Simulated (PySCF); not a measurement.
**B₂H₆OSSi: electronic excitations at several levels of theory**

Aim: compute the electronic excitations of B₂H₆OSSi (`BOBS[SiH3]`) at several levels, and see how far they spread and what each costs.

The runs use PySCF 2.14.0, with density-fitted response routines of our own; the level of theory stands in each step. All values are computed, except where a source is named. Atoms count from 0, in the outputs and in this text.

## Step 1: Starting geometry

11 atoms, charge 0, multiplicity 1; geometry from: GFN2-xTB. The atoms were then displaced at random by about 0.01 Å, so the start is not that level's minimum.

Bonds of the start (Å): B0–O1 1.30, O1–B2 1.31, B2–S3 1.76, S3–Si4 2.15, B0–H5 1.16, B0–H6 1.20, B2–H7 1.18, Si4–H8 1.48, Si4–H9 1.45, Si4–H10 1.45.

## Step 2: Optimising the geometry at PBE0-D3(BJ)/def2-SVP

Job settings and geometry (Å):

```
{"job": {"xc": "PBE0", "basis": "def2-SVP", "d3": "d3bj", "grid": 1, "shake": 0.01, "kind": "geom"}, "charge": 0, "multiplicity": 1}
B      1.825390     0.707240     0.243800
O      1.190140    -0.227940    -0.401900
B      0.541700    -1.173470    -1.035920
S     -1.193050    -1.384510    -0.868980
Si    -1.807030     0.182820     0.469730
H      2.223690     0.530690     1.318820
H      1.940560     1.782760    -0.278650
H      1.143680    -1.920900    -1.730900
H     -1.118780     0.014750     1.774520
H     -3.241660    -0.012370     0.596200
H     -1.466530     1.475100    -0.102380
```

On the command line:

```sh
> OMP_NUM_THREADS=1 python probes_run.py task.json out
```

The driver reads the jobs from task.json and runs them one after another.

The program printed:

```text
step   0  E = -815.59847042  max force = 0.029344
step   1  E = -815.60499420  max force = 0.007031
step   2  E = -815.60497343  max force = 0.005104
step   3  E = -815.60515656  max force = 0.002658
step   4  E = -815.60518903  max force = 0.000559
step   5  E = -815.60519154  max force = 0.000377
optimisation converged
```

Run time: 26 s. Hardware: 1 thread of Arm Neoverse V1, shared host; peak memory 0.45 GiB.

Step by step:

```
step  energy from step 0 (eV)  largest force component (eV/Å)
   0                   0.0000                          1.5089
   1                  -0.1775                          0.3615
   2                  -0.1770                          0.2625
   3                  -0.1819                          0.1367
   4                  -0.1828                          0.0287
   5                  -0.1829                          0.0194
```

Close pairs (by a distance rule), those that changed most:

```csv
bond,before (Å),after (Å),change (Å)
B2–S3,1.755,1.812,+0.057
B0–H5,1.160,1.209,+0.049
Si4–H10,1.454,1.492,+0.038
Si4–H9,1.453,1.489,+0.036
B0–O1,1.302,1.337,+0.035
O1–B2,1.310,1.338,+0.028
B2–H7,1.185,1.206,+0.021
S3–Si4,2.151,2.160,+0.009
```

The final coordinates are the input of the step that follows.

| at the end point | value |
| --- | --- |
| point group (found at 0.08 Å tolerance) | Cs |
| rotational constants (GHz, main isotopes) | 4.369, 2.266, 1.540 |
| dipole moment (D) | 0.99 |

## Step 3: TDDFT and polarisability: LDA/def2-SVPD

Job settings and geometry (Å):

```
{"job": {"kind": "uv", "xc": "LDA", "basis": "def2-SVPD", "ip": true}, "charge": 0, "multiplicity": 1}
B      1.776020     0.802555     0.307834
O      1.111869    -0.163121    -0.336243
B      0.468868    -1.137989    -0.989719
S     -1.321587    -1.390829    -0.868902
Si    -1.884457     0.185333     0.496729
H      2.197058     0.570191     1.417509
H      1.921610     1.870424    -0.241411
H      1.083136    -1.896260    -1.698583
H     -1.203315     0.018348     1.813368
H     -3.358441     0.062976     0.668472
H     -1.547422     1.525248    -0.066101
```

With the program's defaults for keys left out, this is: TDDFT LDA/def2-SVPD, vertical, gas phase, core orbitals frozen in the response.

The program printed:

```text
coarse grid: 10232 points
cycle   1  E = -812.1697232530  dE =  2.339e-01  |g| = 6.243e-01  |ddm| = 4.903e+00
cycle   2  E = -811.6914954417  dE =  4.782e-01  |g| = 1.636e+00  |ddm| = 1.879e+00
cycle   3  E = -812.2426205880  dE = -5.511e-01  |g| = 1.592e-01  |ddm| = 1.300e+00
cycle   4  E = -812.2471872216  dE = -4.567e-03  |g| = 9.109e-02  |ddm| = 4.263e-01
cycle   5  E = -812.2497810914  dE = -2.594e-03  |g| = 1.919e-02  |ddm| = 1.859e-01
cycle   6  E = -812.2499029232  dE = -1.218e-04  |g| = 6.499e-03  |ddm| = 5.243e-02
cycle   7  E = -812.2499184610  dE = -1.554e-05  |g| = 1.627e-03  |ddm| = 1.446e-02
cycle   8  E = -812.2499192900  dE = -8.291e-07  |g| = 5.327e-04  |ddm| = 4.345e-03
final grid: 89528 points
cycle   9  E = -812.3593595253  dE = -2.387e-05  |g| = 2.439e-03  |ddm| = 7.746e-02
cycle  10  E = -812.3593551312  dE =  4.394e-06  |g| = 5.285e-03  |ddm| = 9.554e-03
cycle  11  E = -812.3593608581  dE = -5.727e-06  |g| = 6.556e-04  |ddm| = 5.199e-03
cycle  12  E = -812.3593609372  dE = -7.908e-08  |g| = 3.018e-04  |ddm| = 1.496e-03
cycle  13  E = -812.3593609647  dE = -2.747e-08  |g| = 6.040e-05  |ddm| = 5.641e-04
cycle  14  E = -812.3593609659  dE = -1.254e-09  |g| = 1.340e-05  |ddm| = 1.459e-04
cycle  15  E = -812.3593609660  dE = -7.458e-11  |g| = 4.163e-06  |ddm| = 3.822e-05
converged SCF energy = -812.3593609660

Static polarisability (au): isotropic 89.249, principal 68.842 94.318 104.587

Singlet excitations
state   eV       nm        f      main configurations
  1   4.4460    278.9   0.00052   H->L 0.99
  2   5.3578    231.4   0.09694   H->L+1 0.89
  3   5.6612    219.0   0.00069   H-1->L 0.91
  4   5.7248    216.6   0.00859   H->L+2 0.92
  5   5.8315    212.6   0.08127   H-3->L 0.58, H-2->L 0.35
  6   5.9606    208.0   0.08500   H-2->L 0.52, H-3->L 0.38
  7   6.1495    201.6   0.00430   H-2->L+1 0.78, H->L+3 0.19
  8   6.2356    198.8   0.00297   H->L+3 0.81, H-2->L+1 0.18
  9   6.4030    193.6   0.07889   H-1->L+1 0.88
 10   6.4345    192.7   0.00371   H-3->L+1 0.96

Triplet excitations (Tamm-Dancoff, eV): 4.3279 4.6481 5.2921 5.3860
Vertical ionisation energy (delta-SCF) = 9.4873 eV
Vertical electron affinity (delta-SCF) = -0.1373 eV
```

Wall time 88 s (1 thread of Arm Neoverse V1, shared host); peak memory 0.46 GiB.

Frontier orbitals and where they lie:

| orbital | eV | atoms |
| --- | --- | --- |
| HOMO−3 | -8.16 | S3 41 %, Si4 18 %, B2 15 % |
| HOMO−2 | -7.91 | S3 39 %, B2 17 %, O1 16 % |
| HOMO−1 | -7.83 | B0 26 %, O1 18 %, H5 14 % |
| HOMO | -6.74 | S3 54 %, O1 10 %, Si4 8 % |
| LUMO | -2.34 | B0 50 %, O1 22 %, H5 9 % |
| LUMO+1 | -1.89 | B2 40 %, S3 21 %, O1 18 % |
| LUMO+2 | -1.13 | Si4 38 %, S3 28 %, H10 10 % |

With each of the 10 states as a Gaussian band of 0.4 eV half-width at 1/e, the curve within the window shown has maxima at 210 nm (ε 8,400) L/(mol cm). Beyond the last state computed it falls off for lack of states. The curve at chosen wavelengths:

| nm | ε (L/mol/cm) |
| --- | --- |
| 184 | 1841 |
| 190 | 3867 |
| 195 | 5472 |
| 201 | 7095 |
| 206 | 8065 |
| 212 | 8302 |
| 217 | 7750 |
| 223 | 6745 |
| 228 | 5874 |
| 234 | 4726 |
| 239 | 3647 |
| 245 | 2368 |
| 250 | 1489 |
| 256 | 760 |
| 261 | 401 |
| 267 | 177 |
| 272 | 91 |
| 278 | 46 |
| 283 | 30 |
| 289 | 21 |
| 294 | 16 |
| 300 | 12 |
| 305 | 9 |
| 311 | 6 |
| 316 | 4 |
| 322 | 2 |

Ground-state properties from the same run:

```csv
property,computed
dipole moment (D),0.88
polarisability (Å³),13.23
HOMO–LUMO gap (eV),4.40
−ε(HOMO) (eV),6.74
```

## Step 4: TDDFT and polarisability: PBE/def2-SVPD

Same as in step 3 but for these lines:

```diff
@@ -1,2 +1,2 @@
-{"job": {"kind": "uv", "xc": "LDA", "basis": "def2-SVPD", "ip": true}, "charge": 0, "multiplicity": 1}
+{"job": {"kind": "uv", "xc": "PBE", "basis": "def2-SVPD", "ip": true}, "charge": 0, "multiplicity": 1}
 B      1.776020     0.802555     0.307834
```

Level: TDDFT PBE/def2-SVPD, vertical, gas phase, core orbitals frozen in the response.

The program printed:

```text
coarse grid: 10232 points
cycle   1  E = -815.3185427684  dE =  2.343e-01  |g| = 6.262e-01  |ddm| = 5.034e+00
cycle   2  E = -814.8675908933  dE =  4.510e-01  |g| = 1.594e+00  |ddm| = 1.764e+00
cycle   3  E = -815.3916625229  dE = -5.241e-01  |g| = 1.575e-01  |ddm| = 1.240e+00
cycle   4  E = -815.3962849470  dE = -4.622e-03  |g| = 8.469e-02  |ddm| = 4.143e-01
cycle   5  E = -815.3985910987  dE = -2.306e-03  |g| = 1.712e-02  |ddm| = 1.852e-01
cycle   6  E = -815.3986907782  dE = -9.968e-05  |g| = 6.095e-03  |ddm| = 4.768e-02
cycle   7  E = -815.3987047030  dE = -1.392e-05  |g| = 1.424e-03  |ddm| = 1.415e-02
cycle   8  E = -815.3987053370  dE = -6.340e-07  |g| = 4.873e-04  |ddm| = 4.054e-03
final grid: 89528 points
cycle   9  E = -815.5266975945  dE = -2.535e-05  |g| = 1.075e-02  |ddm| = 8.937e-02
cycle  10  E = -815.5266297352  dE =  6.786e-05  |g| = 2.082e-02  |ddm| = 3.907e-02
cycle  11  E = -815.5267227405  dE = -9.301e-05  |g| = 2.647e-03  |ddm| = 2.313e-02
cycle  12  E = -815.5267243410  dE = -1.600e-06  |g| = 6.110e-04  |ddm| = 4.260e-03
cycle  13  E = -815.5267244830  dE = -1.421e-07  |g| = 8.173e-05  |ddm| = 1.425e-03
cycle  14  E = -815.5267244845  dE = -1.516e-09  |g| = 4.244e-05  |ddm| = 2.596e-04
cycle  15  E = -815.5267244851  dE = -6.046e-10  |g| = 7.561e-06  |ddm| = 9.872e-05
converged SCF energy = -815.5267244851

Static polarisability (au): isotropic 87.304, principal 67.532 92.326 102.055

Singlet excitations
state   eV       nm        f      main configurations
  1   4.6215    268.3   0.00059   H->L 1.00
  2   5.4832    226.1   0.10663   H->L+1 0.91
  3   5.8253    212.8   0.00623   H->L+2 0.70, H-1->L 0.26
  4   5.8583    211.6   0.00324   H-1->L 0.67, H->L+2 0.28
  5   5.9971    206.7   0.10239   H-2->L 0.51, H-3->L 0.40
  6   6.1329    202.2   0.05613   H-3->L 0.57, H-2->L 0.33
  7   6.2371    198.8   0.00750   H-2->L+1 0.52, H->L+3 0.41
  8   6.2916    197.1   0.00260   H->L+3 0.58, H-2->L+1 0.37
  9   6.5395    189.6   0.08304   H-1->L+1 0.81, H-2->L+1 0.09
 10   6.5557    189.1   0.00459   H-3->L+1 0.96

Triplet excitations (Tamm-Dancoff, eV): 4.4776 4.6958 5.3925 5.4580
Vertical ionisation energy (delta-SCF) = 9.3906 eV
Vertical electron affinity (delta-SCF) = -0.3087 eV
```

Wall time 1.7 min (1 thread of Arm Neoverse V1, shared host); peak memory 0.63 GiB.

This run: HOMO -6.66 eV, LUMO -2.07 eV; lowest singlet 4.62 eV.

## Step 5: TDDFT and polarisability: B3LYP/def2-SVPD

Same as in step 4 but for these lines:

```diff
@@ -1,2 +1,2 @@
-{"job": {"kind": "uv", "xc": "PBE", "basis": "def2-SVPD", "ip": true}, "charge": 0, "multiplicity": 1}
+{"job": {"kind": "uv", "xc": "B3LYP", "basis": "def2-SVPD", "ip": true}, "charge": 0, "multiplicity": 1}
 B      1.776020     0.802555     0.307834
```

With the program's defaults for keys left out, this is: TDDFT B3LYP/def2-SVPD, vertical, gas phase, core orbitals frozen in the response.

The program printed:

```text
coarse grid: 10232 points
cycle   1  E = -815.9041034800  dE =  2.603e-01  |g| = 6.117e-01  |ddm| = 4.699e+00
cycle   2  E = -815.7259996520  dE =  1.781e-01  |g| = 1.137e+00  |ddm| = 1.469e+00
cycle   3  E = -815.9745923966  dE = -2.486e-01  |g| = 1.018e-01  |ddm| = 9.012e-01
cycle   4  E = -815.9767107537  dE = -2.118e-03  |g| = 4.687e-02  |ddm| = 2.431e-01
cycle   5  E = -815.9774226596  dE = -7.119e-04  |g| = 4.770e-03  |ddm| = 9.228e-02
cycle   6  E = -815.9774295419  dE = -6.882e-06  |g| = 2.098e-03  |ddm| = 1.500e-02
final grid: 89528 points
cycle   7  E = -816.0784539585  dE = -2.054e-05  |g| = 3.004e-03  |ddm| = 6.887e-02
cycle   8  E = -816.0784514956  dE =  2.463e-06  |g| = 4.083e-03  |ddm| = 1.708e-02
cycle   9  E = -816.0784572758  dE = -5.780e-06  |g| = 4.816e-04  |ddm| = 8.994e-03
cycle  10  E = -816.0784573265  dE = -5.075e-08  |g| = 1.609e-04  |ddm| = 7.799e-04
cycle  11  E = -816.0784573310  dE = -4.461e-09  |g| = 4.526e-05  |ddm| = 2.024e-04
cycle  12  E = -816.0784573316  dE = -5.514e-10  |g| = 9.460e-06  |ddm| = 1.070e-04
converged SCF energy = -816.0784573316

Static polarisability (au): isotropic 83.709, principal 66.105 89.104 95.919

Singlet excitations
state   eV       nm        f      main configurations
  1   5.3280    232.7   0.00108   H->L 0.93
  2   5.9282    209.1   0.13876   H->L+1 0.96
  3   6.2222    199.3   0.01126   H->L+2 0.85, H-2->L 0.11
  4   6.3273    196.0   0.00040   H-2->L 0.80, H->L+2 0.11
  5   6.6163    187.4   0.00527   H-1->L+1 0.83
  6   6.7008    185.0   0.01026   H->L+3 0.91
  7   6.8696    180.5   0.14384   H-1->L 0.95
  8   6.9746    177.8   0.00554   H-3->L+1 0.87, H-1->L+1 0.08
  9   7.0289    176.4   0.01674   H-3->L 0.96
 10   7.1875    172.5   0.00237   H->L+4 0.92

Triplet excitations (Tamm-Dancoff, eV): 5.0683 5.0810 5.8783 6.0257
Vertical ionisation energy (delta-SCF) = 9.6847 eV
Vertical electron affinity (delta-SCF) = -0.4928 eV
```

Wall time 52 s (1 thread of Arm Neoverse V1, shared host); peak memory 0.77 GiB.

This run: HOMO -7.57 eV, LUMO -1.30 eV; lowest singlet 5.33 eV.

## Step 6: Ultraviolet spectrum: PBE0/def2-SVPD

Same as in step 5 but for these lines:

```diff
@@ -1,2 +1,2 @@
-{"job": {"kind": "uv", "xc": "B3LYP", "basis": "def2-SVPD", "ip": true}, "charge": 0, "multiplicity": 1}
+{"job": {"kind": "uv", "xc": "PBE0", "basis": "def2-SVPD", "ip": true}, "charge": 0, "multiplicity": 1}
 B      1.776020     0.802555     0.307834
```

Level: TDDFT PBE0/def2-SVPD, vertical, gas phase, core orbitals frozen in the response.

The program printed:

```text
coarse grid: 10232 points
cycle   1  E = -815.4532506711  dE =  2.640e-01  |g| = 5.383e-01  |ddm| = 4.592e+00
cycle   2  E = -815.3509999392  dE =  1.023e-01  |g| = 9.111e-01  |ddm| = 1.275e+00
cycle   3  E = -815.5096309746  dE = -1.586e-01  |g| = 7.713e-02  |ddm| = 7.464e-01
cycle   4  E = -815.5108602463  dE = -1.229e-03  |g| = 3.532e-02  |ddm| = 1.955e-01
cycle   5  E = -815.5112669466  dE = -4.067e-04  |g| = 3.104e-03  |ddm| = 7.238e-02
cycle   6  E = -815.5112697929  dE = -2.846e-06  |g| = 1.380e-03  |ddm| = 9.692e-03
final grid: 89528 points
cycle   7  E = -815.6081013057  dE = -2.152e-05  |g| = 6.696e-03  |ddm| = 6.273e-02
cycle   8  E = -815.6080929806  dE =  8.325e-06  |g| = 9.567e-03  |ddm| = 2.047e-02
cycle   9  E = -815.6081110816  dE = -1.810e-05  |g| = 1.054e-03  |ddm| = 1.010e-02
cycle  10  E = -815.6081113565  dE = -2.749e-07  |g| = 1.977e-04  |ddm| = 1.998e-03
cycle  11  E = -815.6081113688  dE = -1.228e-08  |g| = 3.596e-05  |ddm| = 4.869e-04
cycle  12  E = -815.6081113692  dE = -3.527e-10  |g| = 1.460e-05  |ddm| = 1.132e-04
converged SCF energy = -815.6081113692

Static polarisability (au): isotropic 82.955, principal 65.514 88.388 94.964

Singlet excitations
state   eV       nm        f      main configurations
  1   5.4974    225.5   0.00096   H->L 0.85, H-2->L 0.14
  2   6.0445    205.1   0.14409   H->L+1 0.96
  3   6.3617    194.9   0.01160   H->L+2 0.79, H-2->L 0.14
  4   6.4742    191.5   0.00043   H-2->L 0.68, H->L+2 0.15, H->L 0.12
  5   6.7091    184.8   0.00430   H-1->L+1 0.84, H-3->L+1 0.09
  6   6.9319    178.9   0.00998   H->L+3 0.92
  7   7.0957    174.7   0.00702   H-3->L+1 0.85, H-1->L+1 0.09
  8   7.1086    174.4   0.16189   H-1->L 0.92
  9   7.2733    170.5   0.00035   H-3->L 0.96
 10   7.3452    168.8   0.00277   H->L+4 0.90

Triplet excitations (Tamm-Dancoff, eV): 5.1128 5.1351 5.9891 6.1579
Vertical ionisation energy (delta-SCF) = 9.7199 eV
```

It took 31 s on 1 thread of Arm Neoverse V1, shared host; peak memory 0.77 GiB.

This run: HOMO -7.82 eV, LUMO -1.07 eV; lowest singlet 5.50 eV.

## Step 7: Ultraviolet spectrum: BHandHLYP/def2-SVPD

Same as in step 6 but for these lines:

```diff
@@ -1,2 +1,2 @@
-{"job": {"kind": "uv", "xc": "PBE0", "basis": "def2-SVPD", "ip": true}, "charge": 0, "multiplicity": 1}
+{"job": {"kind": "uv", "xc": "BHandHLYP", "basis": "def2-SVPD", "ip": true}, "charge": 0, "multiplicity": 1}
 B      1.776020     0.802555     0.307834
```

Level: TDDFT BHandHLYP/def2-SVPD, vertical, gas phase, core orbitals frozen in the response.

The program printed:

```text
coarse grid: 10232 points
cycle   1  E = -815.8354783865  dE =  3.100e-01  |g| = 5.408e-01  |ddm| = 4.294e+00
cycle   2  E = -815.8284288621  dE =  7.050e-03  |g| = 6.242e-01  |ddm| = 1.265e+00
cycle   3  E = -815.8999827170  dE = -7.155e-02  |g| = 6.104e-02  |ddm| = 5.614e-01
cycle   4  E = -815.9007516603  dE = -7.689e-04  |g| = 2.910e-02  |ddm| = 1.613e-01
cycle   5  E = -815.9010251080  dE = -2.734e-04  |g| = 2.188e-03  |ddm| = 5.883e-02
cycle   6  E = -815.9010269210  dE = -1.813e-06  |g| = 8.066e-04  |ddm| = 9.648e-03
final grid: 89528 points
cycle   7  E = -815.9656878528  dE = -9.175e-06  |g| = 1.164e-03  |ddm| = 4.555e-02
cycle   8  E = -815.9656880393  dE = -1.864e-07  |g| = 9.179e-04  |ddm| = 6.082e-03
cycle   9  E = -815.9656882940  dE = -2.548e-07  |g| = 1.338e-04  |ddm| = 2.172e-03
cycle  10  E = -815.9656882976  dE = -3.547e-09  |g| = 7.047e-05  |ddm| = 3.112e-04
cycle  11  E = -815.9656882988  dE = -1.224e-09  |g| = 1.806e-05  |ddm| = 1.136e-04
cycle  12  E = -815.9656882989  dE = -7.253e-11  |g| = 4.672e-06  |ddm| = 3.043e-05
converged SCF energy = -815.9656882989

Static polarisability (au): isotropic 79.581, principal 64.140 85.249 89.353

Singlet excitations
state   eV       nm        f      main configurations
  1   6.0691    204.3   0.00114   H->L 0.49, H-3->L 0.44
  2   6.4913    191.0   0.15096   H->L+1 0.95
  3   6.7191    184.5   0.01490   H->L+2 0.51, H->L+3 0.27
  4   7.0683    175.4   0.00573   H-1->L+1 0.54, H-2->L+1 0.34
  5   7.2153    171.8   0.00742   H-3->L 0.25, H->L 0.25, H->L+2 0.20
  6   7.3317    169.1   0.01064   H->L+3 0.51, H-3->L 0.18, H->L 0.17
  7   7.5988    163.2   0.00571   H-2->L+1 0.55, H-1->L+1 0.39
  8   7.8285    158.4   0.00468   H->L+4 0.42, H->L+5 0.25, H->L+10 0.08
  9   8.0087    154.8   0.22273   H-1->L 0.64, H-2->L 0.24
 10   8.1474    152.2   0.05407   H-1->L+2 0.31, H-2->L 0.21, H-1->L+3 0.17

Triplet excitations (Tamm-Dancoff, eV): 5.5660 5.5735 6.3377 6.5649
Vertical ionisation energy (delta-SCF) = 9.7819 eV
```

Run time: 34 s. Hardware: 1 thread of Arm Neoverse V1, shared host; peak memory 0.77 GiB.

Key values: HOMO -8.83 eV, LUMO -0.08 eV; lowest singlet 6.07 eV.

## Step 8: Excited states and response: CAM-B3LYP/def2-SVPD

Same as in step 7 but for these lines:

```diff
@@ -1,2 +1,2 @@
-{"job": {"kind": "uv", "xc": "BHandHLYP", "basis": "def2-SVPD", "ip": true}, "charge": 0, "multiplicity": 1}
+{"job": {"kind": "uv", "xc": "CAM-B3LYP", "basis": "def2-SVPD", "ip": true}, "charge": 0, "multiplicity": 1}
 B      1.776020     0.802555     0.307834
```

With the program's defaults for keys left out, this is: TDDFT CAM-B3LYP/def2-SVPD, vertical, gas phase, core orbitals frozen in the response.

The program printed:

```text
coarse grid: 10232 points
cycle   1  E = -815.8007904434  dE =  3.171e-01  |g| = 5.961e-01  |ddm| = 4.281e+00
cycle   2  E = -815.7648085357  dE =  3.598e-02  |g| = 7.921e-01  |ddm| = 1.409e+00
cycle   3  E = -815.8769414930  dE = -1.121e-01  |g| = 6.970e-02  |ddm| = 6.452e-01
cycle   4  E = -815.8780790331  dE = -1.138e-03  |g| = 3.147e-02  |ddm| = 1.754e-01
cycle   5  E = -815.8783874888  dE = -3.085e-04  |g| = 3.236e-03  |ddm| = 6.206e-02
cycle   6  E = -815.8783910656  dE = -3.577e-06  |g| = 1.179e-03  |ddm| = 1.193e-02
final grid: 89528 points
cycle   7  E = -815.9799485013  dE = -1.627e-05  |g| = 1.331e-03  |ddm| = 5.207e-02
cycle   8  E = -815.9799487805  dE = -2.792e-07  |g| = 1.037e-03  |ddm| = 7.261e-03
cycle   9  E = -815.9799491280  dE = -3.475e-07  |g| = 1.182e-04  |ddm| = 2.602e-03
cycle  10  E = -815.9799491332  dE = -5.197e-09  |g| = 4.552e-05  |ddm| = 3.959e-04
cycle  11  E = -815.9799491339  dE = -7.713e-10  |g| = 8.391e-06  |ddm| = 1.196e-04
converged SCF energy = -815.9799491339

Static polarisability (au): isotropic 81.953, principal 65.530 87.398 92.931

Singlet excitations
state   eV       nm        f      main configurations
  1   5.7672    215.0   0.00090   H->L 0.52, H-2->L 0.42
  2   6.2227    199.2   0.15155   H->L+1 0.95
  3   6.5428    189.5   0.01378   H->L+2 0.57, H->L+3 0.20
  4   6.8133    182.0   0.00614   H-1->L+1 0.66, H-3->L+1 0.23
  5   7.0051    177.0   0.00404   H-2->L 0.33, H->L 0.28, H->L+2 0.15
  6   7.1179    174.2   0.01054   H->L+3 0.58, H-2->L 0.13, H->L 0.11
  7   7.2825    170.2   0.00598   H-3->L+1 0.67, H-1->L+1 0.27
  8   7.6218    162.7   0.00505   H->L+4 0.42, H->L+5 0.23
  9   7.7052    160.9   0.20469   H-1->L 0.62, H-3->L 0.29
 10   7.9083    156.8   0.02937   H-1->L+2 0.29, H-3->L 0.23, H-1->L+3 0.12

Triplet excitations (Tamm-Dancoff, eV): 5.2982 5.3209 6.1793 6.3454
Vertical ionisation energy (delta-SCF) = 9.8658 eV
Vertical electron affinity (delta-SCF) = -0.6529 eV
```

Wall time 59 s (1 thread of Arm Neoverse V1, shared host); peak memory 0.84 GiB.

Key values: HOMO -9.07 eV, LUMO -0.01 eV; lowest singlet 5.77 eV.

[end of part 1 of 2]
